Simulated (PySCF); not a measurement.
# MnCl4 (+2): ligand-field states

Aim: compute the ligand-field states of MnCl4 (+2).

Computed with PySCF 2.14.0 and routines of our own; the level stands in each step. Atoms count from 0.

## 1. The system as given

5 atoms, charge 2, states of the metal's open shell are computed; geometry from: model geometry, bond lengths from ionic radii.

## 2. Ligand-field states: state-averaged CASSCF

What the job is given:

```
{"job": {"kind": "lf", "basis": {"metal": "x2c-TZVPall", "ligand": "x2c-SVPall"}, "nevpt": true}, "charge": 2, "metal": "Mn", "open_shell": "d1"}
Mn     0.000000     0.000000     0.000000
Cl     1.134493     1.134493     1.134494
Cl    -1.134493    -1.134493     1.134494
Cl    -1.134493     1.134493    -1.134494
Cl     1.134493    -1.134493    -1.134494
```

Level: state-averaged CASSCF of the metal d shell, SC-NEVPT2 on the averaged canonical orbitals, state-interaction spin-orbit coupling.

Launch:

```bash
$ OMP_NUM_THREADS=1 python lf_run.py task.json out
```

The driver reads the jobs from task.json and runs them one after another.

What it wrote:

```text
basis functions 120, electrons 91, active (1e, 5o)
stage 1: DIIS on the effective Fock matrix, level shift 0.30
cycle   1  E = -2995.0336582083  dE = -2.995e+03  max|g| = 2.147e+00
cycle   2  E = -2996.5148923647  dE = -1.481e+00  max|g| = 3.145e-01
cycle   3  E = -2996.4346404707  dE =  8.025e-02  max|g| = 3.216e-01
cycle   4  E = -2996.1092453591  dE =  3.254e-01  max|g| = 7.835e-01
cycle   5  E = -2996.5335595835  dE = -4.243e-01  max|g| = 2.570e-01
cycle   6  E = -2996.4680953165  dE =  6.546e-02  max|g| = 3.191e-01
cycle   7  E = -2996.4994591094  dE = -3.136e-02  max|g| = 3.066e-01
cycle   8  E = -2996.3623995291  dE =  1.371e-01  max|g| = 4.390e-01
cycle   9  E = -2996.3846180917  dE = -2.222e-02  max|g| = 4.012e-01
cycle  10  E = -2996.3533224029  dE =  3.130e-02  max|g| = 4.401e-01
cycle  11  E = -2996.4867968478  dE = -1.335e-01  max|g| = 2.995e-01
cycle  12  E = -2996.4257729119  dE =  6.102e-02  max|g| = 3.638e-01
cycle  13  E = -2996.4802967716  dE = -5.452e-02  max|g| = 3.169e-01
cycle  14  E = -2996.4464944297  dE =  3.380e-02  max|g| = 3.456e-01
cycle  15  E = -2996.4781883553  dE = -3.169e-02  max|g| = 3.198e-01
stage 2: quasi-Newton rotations from the point of smallest gradient
cycle  17  E = -2997.1145036614  dE = -5.809e-01  max|g| = 8.310e-01
cycle  18  E = -2998.0758358838  dE = -9.613e-01  max|g| = 6.303e-01
cycle  20  E = -2998.2605453252  dE = -1.847e-01  max|g| = 1.084e+00
cycle  21  E = -2998.9679562449  dE = -7.074e-01  max|g| = 2.532e-01
cycle  24  E = -2999.0063351448  dE = -3.838e-02  max|g| = 2.400e-01
cycle  25  E = -2999.0373242225  dE = -3.099e-02  max|g| = 1.139e-01
cycle  26  E = -2999.0459987838  dE = -8.675e-03  max|g| = 3.145e-02
cycle  27  E = -2999.0489208161  dE = -2.922e-03  max|g| = 3.196e-02
cycle  28  E = -2999.0547151708  dE = -5.794e-03  max|g| = 3.714e-02
cycle  29  E = -2999.0554760912  dE = -7.609e-04  max|g| = 1.225e-02
cycle  30  E = -2999.0556968264  dE = -2.207e-04  max|g| = 4.334e-03
cycle  31  E = -2999.0557508974  dE = -5.407e-05  max|g| = 3.359e-03
cycle  32  E = -2999.0557684465  dE = -1.755e-05  max|g| = 1.584e-03
cycle  33  E = -2999.0557703618  dE = -1.915e-06  max|g| = 3.294e-04
cycle  34  E = -2999.0557704444  dE = -8.254e-08  max|g| = 6.226e-05
cycle  35  E = -2999.0557704466  dE = -2.276e-09  max|g| = 9.720e-06
converged average energy = -2999.0557704466

 mult deg   label        CASSCF/cm-1   NEVPT2/cm-1
   2   2   2E                  0.0           0.0
   2   3   2T2             13115.5       14942.8

spin-orbit levels / cm-1
      0.00  x4  2E 1.00
  14791.77  x2  2T2 1.00
  15028.01  x2  2T2 1.00
  15028.03  x2  2T2 1.00
```

It took 6.1 s on 1 thread of Arm Neoverse V2, shared host; peak memory 0.31 GiB.

Warnings kept with the result: an active orbital is not mainly the metal shell.

An active orbital is only 46 % metal, under the run's own bar for a metal shell, so levels, ζ, ground spin and magnetism of this run may not be those of the metal's shell and are not read here.

## 3. Ligand-field states: state-averaged CASSCF (angle to the S4 axis at 45°)

What the job is given:

```
{"job": {"kind": "lf", "basis": {"metal": "x2c-TZVPall", "ligand": "x2c-SVPall"}, "nevpt": true, "reuse": true}, "charge": 2, "metal": "Mn", "open_shell": "d1"}
Mn     0.000000     0.000000     0.000000
Cl     0.982500     0.982500     1.389465
Cl    -0.982500    -0.982500     1.389465
Cl    -0.982500     0.982500    -1.389465
Cl     0.982500    -0.982500    -1.389465
```

Method: state-averaged CASSCF of the metal d shell, SC-NEVPT2 on the averaged canonical orbitals, state-interaction spin-orbit coupling.

What it wrote:

```text
basis functions 120, electrons 91, active (1e, 5o)
start from the orbitals of the previous structure
stage 1: DIIS on the effective Fock matrix, level shift 0.30
cycle   1  E = -2994.9060141664  dE = -2.995e+03  max|g| = 3.446e+00
cycle   2  E = -2997.0440575045  dE = -2.138e+00  max|g| = 7.593e-01
cycle   3  E = -2996.1955009716  dE =  8.486e-01  max|g| = 1.727e+00
cycle   4  E = -2997.3097149792  dE = -1.114e+00  max|g| = 8.885e-01
cycle   5  E = -2998.1905554988  dE = -8.808e-01  max|g| = 6.428e-01
cycle   6  E = -2998.2298057677  dE = -3.925e-02  max|g| = 1.405e+00
cycle   7  E = -2997.3768446386  dE =  8.530e-01  max|g| = 2.151e+00
cycle   8  E = -2997.2669465151  dE =  1.099e-01  max|g| = 2.205e+00
cycle   9  E = -2997.6531977594  dE = -3.863e-01  max|g| = 2.020e+00
cycle  10  E = -2997.9570698048  dE = -3.039e-01  max|g| = 1.817e+00
cycle  11  E = -2998.3424114517  dE = -3.853e-01  max|g| = 1.439e+00
cycle  12  E = -2998.6449336325  dE = -3.025e-01  max|g| = 1.019e+00
cycle  13  E = -2998.8456784006  dE = -2.007e-01  max|g| = 6.437e-01
cycle  14  E = -2998.9938853236  dE = -1.482e-01  max|g| = 1.563e-01
cycle  15  E = -2999.0072874664  dE = -1.340e-02  max|g| = 3.317e-02
stage 2: quasi-Newton rotations from the point of smallest gradient
cycle  17  E = -2999.0093458586  dE = -2.058e-03  max|g| = 5.820e-02
cycle  18  E = -2999.0109898853  dE = -1.644e-03  max|g| = 5.048e-02
cycle  19  E = -2999.0137027331  dE = -2.713e-03  max|g| = 1.142e-02
cycle  20  E = -2999.0143956382  dE = -6.929e-04  max|g| = 1.868e-02
cycle  21  E = -2999.0151202886  dE = -7.247e-04  max|g| = 1.645e-02
cycle  22  E = -2999.0154049523  dE = -2.847e-04  max|g| = 8.935e-03
cycle  23  E = -2999.0156202139  dE = -2.153e-04  max|g| = 6.881e-03
cycle  24  E = -2999.0156980913  dE = -7.788e-05  max|g| = 5.166e-03
cycle  25  E = -2999.0157198093  dE = -2.172e-05  max|g| = 1.934e-03
cycle  26  E = -2999.0157250323  dE = -5.223e-06  max|g| = 8.896e-04
cycle  27  E = -2999.0157267840  dE = -1.752e-06  max|g| = 6.618e-04
cycle  28  E = -2999.0157277275  dE = -9.435e-07  max|g| = 5.673e-04
cycle  29  E = -2999.0157283825  dE = -6.551e-07  max|g| = 1.845e-04
cycle  30  E = -2999.0157285085  dE = -1.259e-07  max|g| = 1.056e-04
cycle  31  E = -2999.0157285175  dE = -9.060e-09  max|g| = 2.468e-04
cycle  32  E = -2999.0157285336  dE = -1.608e-08  max|g| = 1.057e-04
cycle  33  E = -2999.0157285412  dE = -7.559e-09  max|g| = 1.546e-05
cycle  34  E = -2999.0157285416  dE = -4.720e-10  max|g| = 6.558e-06
converged average energy = -2999.0157285416

 mult deg   label        CASSCF/cm-1   NEVPT2/cm-1
   2   1   2A1                 0.0           0.0
   2   1   2B1             -4357.0        1365.7
   2   1   2B2               355.7       13656.9
   2   2   2E              17331.6       15664.0

spin-orbit levels / cm-1
      0.00  x2  2A1 1.00
   1362.94  x2  2B1 1.00
  13658.65  x2  2B2 1.00
  15592.86  x2  2E 1.00
  15750.60  x2  2E 1.00
```

Run time: 5.1 s. Hardware: 1 thread of Arm Neoverse V2, shared host; peak memory 0.31 GiB.

Warnings kept with the result: an active orbital is not mainly the metal shell.

An active orbital is only 39 % metal, under the run's own bar for a metal shell, so levels, ζ, ground spin and magnetism of this run may not be those of the metal's shell and are not read here.

## 4. Ligand-field states: state-averaged CASSCF (angle to the S4 axis at 50°)

What the job is given:

```
{"job": {"kind": "lf", "basis": {"metal": "x2c-TZVPall", "ligand": "x2c-SVPall"}, "nevpt": true, "reuse": true}, "charge": 2, "metal": "Mn", "open_shell": "d1"}
Mn     0.000000     0.000000     0.000000
Cl     1.064392     1.064392     1.263078
Cl    -1.064392    -1.064392     1.263078
Cl    -1.064392     1.064392    -1.263078
Cl     1.064392    -1.064392    -1.263078
```

With the program's defaults for keys left out, this is: state-averaged CASSCF of the metal d shell, SC-NEVPT2 on the averaged canonical orbitals, state-interaction spin-orbit coupling.

What it wrote:

```text
basis functions 120, electrons 91, active (1e, 5o)
start from the orbitals of the previous structure
stage 1: DIIS on the effective Fock matrix, level shift 0.30
cycle   1  E = -2997.5069004767  dE = -2.998e+03  max|g| = 1.597e+00
cycle   2  E = -2997.8371775085  dE = -3.303e-01  max|g| = 6.819e-01
cycle   3  E = -2998.9254393956  dE = -1.088e+00  max|g| = 4.457e-01
cycle   4  E = -2997.3991044142  dE =  1.526e+00  max|g| = 7.566e-01
cycle   5  E = -2995.0530358571  dE =  2.346e+00  max|g| = 3.155e+00
cycle   6  E = -2993.5632885723  dE =  1.490e+00  max|g| = 3.684e+00
cycle   7  E = -2992.4006186830  dE =  1.163e+00  max|g| = 3.599e+00
cycle   8  E = -2991.6654327999  dE =  7.352e-01  max|g| = 3.116e+00
cycle   9  E = -2991.6664760520  dE = -1.043e-03  max|g| = 2.578e+00
cycle  10  E = -2991.9968656520  dE = -3.304e-01  max|g| = 3.124e+00
...
cycle  39  E = -2999.0471015302  dE = -1.757e-06  max|g| = 4.190e-04
cycle  40  E = -2999.0471022192  dE = -6.890e-07  max|g| = 1.905e-04
cycle  41  E = -2999.0471024609  dE = -2.417e-07  max|g| = 8.246e-05
cycle  42  E = -2999.0471025374  dE = -7.648e-08  max|g| = 8.604e-05
cycle  43  E = -2999.0471025443  dE = -6.882e-09  max|g| = 2.391e-04
cycle  44  E = -2999.0471025647  dE = -2.041e-08  max|g| = 6.516e-05
cycle  45  E = -2999.0471025720  dE = -7.264e-09  max|g| = 3.504e-05
cycle  46  E = -2999.0471025752  dE = -3.272e-09  max|g| = 1.554e-05
cycle  47  E = -2999.0471025767  dE = -1.487e-09  max|g| = 1.275e-05
cycle  48  E = -2999.0471025775  dE = -7.358e-10  max|g| = 1.004e-05
cycle  49  E = -2999.0471025781  dE = -6.321e-10  max|g| = 7.603e-06
converged average energy = -2999.0471025781

 mult deg   label        CASSCF/cm-1   NEVPT2/cm-1
   2   1   2A1                 0.0           0.0
   2   1   2B1             -1110.6         194.4
   2   1   2B2              8195.4       13576.7
   2   2   2E              14850.8       16265.4

spin-orbit levels / cm-1
      0.00  x2  2A1 1.00
    193.27  x2  2B1 1.00
  13578.29  x2  2B2 1.00
  16201.85  x2  2E 1.00
  16345.08  x2  2E 1.00
```

Run time: 6.7 s. Hardware: 1 thread of Arm Neoverse V2, shared host; peak memory 0.31 GiB.

Warnings kept with the result: an active orbital is not mainly the metal shell.

An active orbital is only 44 % metal, under the run's own bar for a metal shell, so levels, ζ, ground spin and magnetism of this run may not be those of the metal's shell and are not read here.

## 5. Ligand-field states: state-averaged CASSCF (angle to the S4 axis at 60°)

What the job is given:

```
{"job": {"kind": "lf", "basis": {"metal": "x2c-TZVPall", "ligand": "x2c-SVPall"}, "nevpt": true, "reuse": true}, "charge": 2, "metal": "Mn", "open_shell": "d1"}
Mn     0.000000     0.000000     0.000000
Cl     1.203312     1.203312     0.982500
Cl    -1.203312    -1.203312     0.982500
Cl    -1.203312     1.203312    -0.982500
Cl     1.203312    -1.203312    -0.982500
```

Method: state-averaged CASSCF of the metal d shell, SC-NEVPT2 on the averaged canonical orbitals, state-interaction spin-orbit coupling.

What it wrote:

```text
basis functions 120, electrons 91, active (1e, 5o)
start from the orbitals of the previous structure
stage 1: DIIS on the effective Fock matrix, level shift 0.30
cycle   1  E = -2995.0744177474  dE = -2.995e+03  max|g| = 2.636e+00
cycle   2  E = -2997.1052227851  dE = -2.031e+00  max|g| = 7.726e-01
cycle   3  E = -2996.4737413479  dE =  6.315e-01  max|g| = 1.676e+00
cycle   4  E = -2997.4030580832  dE = -9.293e-01  max|g| = 7.631e-01
cycle   5  E = -2995.3110535579  dE =  2.092e+00  max|g| = 3.258e+00
cycle   6  E = -2995.8304558355  dE = -5.194e-01  max|g| = 3.165e+00
cycle   7  E = -2996.5385699008  dE = -7.081e-01  max|g| = 2.772e+00
cycle   8  E = -2996.6665470301  dE = -1.280e-01  max|g| = 2.590e+00
cycle   9  E = -2996.5668044893  dE =  9.974e-02  max|g| = 2.506e+00
cycle  10  E = -2996.4560188575  dE =  1.108e-01  max|g| = 2.714e+00
...
cycle  57  E = -2999.0467654652  dE = -5.712e-07  max|g| = 2.332e-04
cycle  58  E = -2999.0467657822  dE = -3.170e-07  max|g| = 1.335e-04
cycle  59  E = -2999.0467658747  dE = -9.241e-08  max|g| = 7.475e-05
cycle  60  E = -2999.0467659147  dE = -4.006e-08  max|g| = 7.748e-05
cycle  61  E = -2999.0467659272  dE = -1.247e-08  max|g| = 4.629e-05
cycle  63  E = -2999.0467659345  dE = -7.286e-09  max|g| = 2.459e-05
cycle  64  E = -2999.0467659382  dE = -3.689e-09  max|g| = 3.563e-05
cycle  65  E = -2999.0467659393  dE = -1.137e-09  max|g| = 6.381e-05
cycle  66  E = -2999.0467659419  dE = -2.558e-09  max|g| = 1.458e-05
cycle  67  E = -2999.0467659429  dE = -1.009e-09  max|g| = 1.048e-05
cycle  68  E = -2999.0467659433  dE = -4.247e-10  max|g| = 5.703e-06
converged average energy = -2999.0467659433

 mult deg   label        CASSCF/cm-1   NEVPT2/cm-1
   2   1   2A1                 0.0           0.0
   2   1   2B1               748.6        1171.7
   2   2   2E              11344.5       14296.7
   2   1   2B2             17835.0       19446.4

spin-orbit levels / cm-1
      0.00  x2  2A1 1.00
   1172.39  x2  2B1 1.00
  14212.99  x2  2E 1.00
  14392.53  x2  2E 1.00
  19454.52  x2  2B2 1.00
```

Run time: 8.6 s. Hardware: 1 thread of Arm Neoverse V2, shared host; peak memory 0.31 GiB.

Warnings kept with the result: an active orbital is not mainly the metal shell.

An active orbital is only 45 % metal, under the run's own bar for a metal shell, so levels, ζ, ground spin and magnetism of this run may not be those of the metal's shell and are not read here.

(Part 1 of 2 ends here.)
